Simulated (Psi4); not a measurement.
**CC2/aug-pcseg-1 (DKH2) run of AlH3Se (SMILES [AlH2][SeH])**

What is the energy difference between two shapes of AlH3Se at CC2/aug-pcseg-1 (DKH2)? 

The results are computed with Psi4 1.11.

1 further run of the same task is left out (set aside as unsound or not needed).

**1. Starting point**

AlH3Se has 5 atoms, charge 0, and is taken as a singlet. SMILES: `[AlH2][SeH]`. The coordinates come from a PBE0-D4/def2-TZVP relaxation.

Bond lengths: Al1–Se2 2.314 Å, Al1–H3 1.579 Å, Al1–H4 1.580 Å, Se2–H5 1.469 Å. Angles: Al1–Se2–H5 92.2°, Se2–Al1–H3 116.3°, Se2–Al1–H4 119.2°, H3–Al1–H4 124.5°.

**2. The energy at CC2/aug-pcseg-1 (DKH2)**

Input file alh3se.py:

```python
import psi4

psi4.set_memory('1600 MB')
psi4.set_num_threads(1)
psi4.core.set_output_file('psi4.out', False)

molecule = psi4.geometry("""
Al    -0.82240881    -1.00287765     0.31520632
Se     1.64462865     2.54470520     0.98813779
H     -2.33721327    -2.02710921     2.67415144
H     -0.89591916    -2.23176655    -2.40524341
H      2.50502095     2.57777541    -1.65067577
units au
symmetry c1
""")

psi4.set_options({
    'scf_type': 'pk',
    'freeze_core': True,
    'relativistic': 'dkh',
    'dkh_order': 2,
})

energy_value, wavefunction = psi4.energy('cc2/aug-pcseg-1', return_wfn=True)
print('E =', round(energy_value, 9))
```

Command:

```console
$ python alh3se.py
```

psi4.out:

```text
[...]
  Running in c1 symmetry.
[...]
  Nuclear repulsion =  135.707160387707404
[...]
  Multiplicity = 1
[...]
  Nalpha       = 25
  Nbeta        = 25
[...]
    Number of basis functions: 90
[...]
   @RHF iter   1: -2664.25622881458366   -3.05124e+00   9.29725e-03 DIIS/ADIIS
[...]
   @RHF iter  11: -2664.57975248197226   -4.09273e-12   2.91332e-09 DIIS
[...]
    Orbital Energies [Eh]
    ---------------------
    Doubly Occupied:
       1A   -466.156053     2A    -62.242411     3A    -58.606501
       4A    -54.928743     5A    -54.928081     6A    -54.927725
       7A     -9.083743     8A     -6.749681     9A     -6.745926
      10A     -6.742513    11A     -4.932030    12A     -3.236764
      13A     -3.235223    14A     -3.233922    15A     -2.616419
      16A     -2.613893    17A     -2.610460    18A     -2.606387
      19A     -2.606273    20A     -0.917307    21A     -0.568139
      22A     -0.513039    23A     -0.442518    24A     -0.409105
      25A     -0.362244
[...]
  @RHF Final Energy: -2664.57975248197226
   => Energetics <=
    Nuclear Repulsion Energy =            135.7071603877074040
    One-Electron Energy =               -3976.5436291806436202
    Two-Electron Energy =                1176.2567163109642934
    Total Energy =                      -2664.5797524819718092
[...]
 Multipole Moments:
 ------------------------------------------------------------------------------------
     Multipole            Electronic (a.u.)      Nuclear  (a.u.)        Total (a.u.)
 ------------------------------------------------------------------------------------
 L = 1.  Multiply by 2.5417464519 to convert [e a0] to [Debye]
 Dipole X            :          4.7291505           -4.8596855           -0.1305350
 Dipole Y            :          7.3282467           -7.6236206           -0.2953739
 Dipole Z            :          2.5508059           -2.8429248           -0.2921189
 Magnitude           :                                                    0.4354521
[...]
      * MP2 total energy                      = -2664.776691646073232
[...]
```

On the terminal:

```text
E = -2664.778532062
```

Wall time 11 s (1 thread of AMD EPYC 9R45 (Zen 5), shared host); peak memory 0.57 GiB.

**3. The distorted shape, same level**

Input file run_ase.py:

```python
import numpy as np
from ase.calculators.psi4 import Psi4
from ase import Atoms

a = Atoms(['Al', 'Se', 'H', 'H', 'H'], positions=[
    [-0.449555, -0.515307, 0.157757],
    [0.894703, 1.334214, 0.558420],
    [-1.219632, -1.052665, 1.420080],
    [-0.489585, -1.211835, -1.263014],
    [1.292847, 1.360054, -0.877778],
])
calc = Psi4(atoms=a, method='cc2', basis='aug-pcseg-1', memory='1600MB', num_threads=1, charge=0, multiplicity=1, label='calc')
calc.psi4.set_options({'scf_type': 'pk', 'freeze_core': True, 'relativistic': 'dkh', 'dkh_order': 2})
a.calc = calc

print(f'energy: {a.get_potential_energy():.6f} eV')
```

Command:

```console
$ python run_ase.py
```

calc.dat:

```text
[...]
  Running in c1 symmetry.
[...]
  Nuclear repulsion =  135.230865580676038
[...]
  Multiplicity = 1
[...]
  Nalpha       = 25
  Nbeta        = 25
[...]
    Number of basis functions: 90
[...]
   @RHF iter   1: -2664.25181013026304   -3.06483e+00   9.31241e-03 DIIS/ADIIS
[...]
   @RHF iter  11: -2664.57872153430344   -3.63798e-12   2.98899e-09 DIIS
[...]
    Orbital Energies [Eh]
    ---------------------
    Doubly Occupied:
       1A   -466.157724     2A    -62.243765     3A    -58.606818
       4A    -54.930150     5A    -54.929466     6A    -54.929085
       7A     -9.084684     8A     -6.750534     9A     -6.746899
      10A     -6.743363    11A     -4.932241    12A     -3.236984
      13A     -3.235392    14A     -3.234146    15A     -2.617332
      16A     -2.614862    17A     -2.611326    18A     -2.607254
      19A     -2.607162    20A     -0.914713    21A     -0.566635
      22A     -0.511101    23A     -0.441133    24A     -0.410227
      25A     -0.362043
[...]
  @RHF Final Energy: -2664.57872153430344
   => Energetics <=
    Nuclear Repulsion Energy =            135.2308655806760385
    One-Electron Energy =               -3975.5690934841300077
    Two-Electron Energy =                1175.7595063691503583
    Total Energy =                      -2664.5787215343034404
[...]
 Multipole Moments:
 ------------------------------------------------------------------------------------
     Multipole            Electronic (a.u.)      Nuclear  (a.u.)        Total (a.u.)
 ------------------------------------------------------------------------------------
 L = 1.  Multiply by 2.5417464519 to convert [e a0] to [Debye]
 Dipole X            :          4.8437826           -5.0196471           -0.1758645
 Dipole Y            :          7.3097215           -7.5626272           -0.2529056
 Dipole Z            :          2.6714040           -3.0024613           -0.3310573
 Magnitude           :                                                    0.4522040
[...]
      * MP2 total energy                      = -2664.776046888944165
[...]
```

The script printed:

```text
energy: -72512.300799 eV
```

It took 11 s on 1 thread of AMD EPYC 9R45 (Zen 5), shared host; peak memory 0.58 GiB.

**4. Results**

At CC2/aug-pcseg-1 (DKH2), 14 core orbitals frozen:

| quantity | value |
| --- | --- |
| first shape: ground-state or mean-field energy | -2664.77853 Eh |
| first shape: HOMO energy (Hartree–Fock orbitals) | -9.86 eV |
| first shape: LUMO energy (Hartree–Fock orbitals) | 0.57 eV |
| first shape: HOMO–LUMO gap (Hartree–Fock orbitals) | 10.43 eV |
| first shape: correlation energy (14 core orbitals frozen) | -198.8 mEh |
| first shape: T1 diagnostic | 0.009 |
| distorted shape: ground-state or mean-field energy | -2664.77793 Eh |
| distorted shape: HOMO energy (Hartree–Fock orbitals) | -9.85 eV |
| distorted shape: LUMO energy (Hartree–Fock orbitals) | 0.57 eV |
| distorted shape: HOMO–LUMO gap (Hartree–Fock orbitals) | 10.42 eV |
| distorted shape: correlation energy (14 core orbitals frozen) | -199.2 mEh |
| distorted shape: T1 diagnostic | 0.009 |
| energy change with the atoms displaced | 0.017 eV |

What this shows: With the atoms displaced the energy rises by 0.02 eV (0.4 kcal/mol). The first shape isn't relaxed at this level, so the change isn't measured from a minimum.
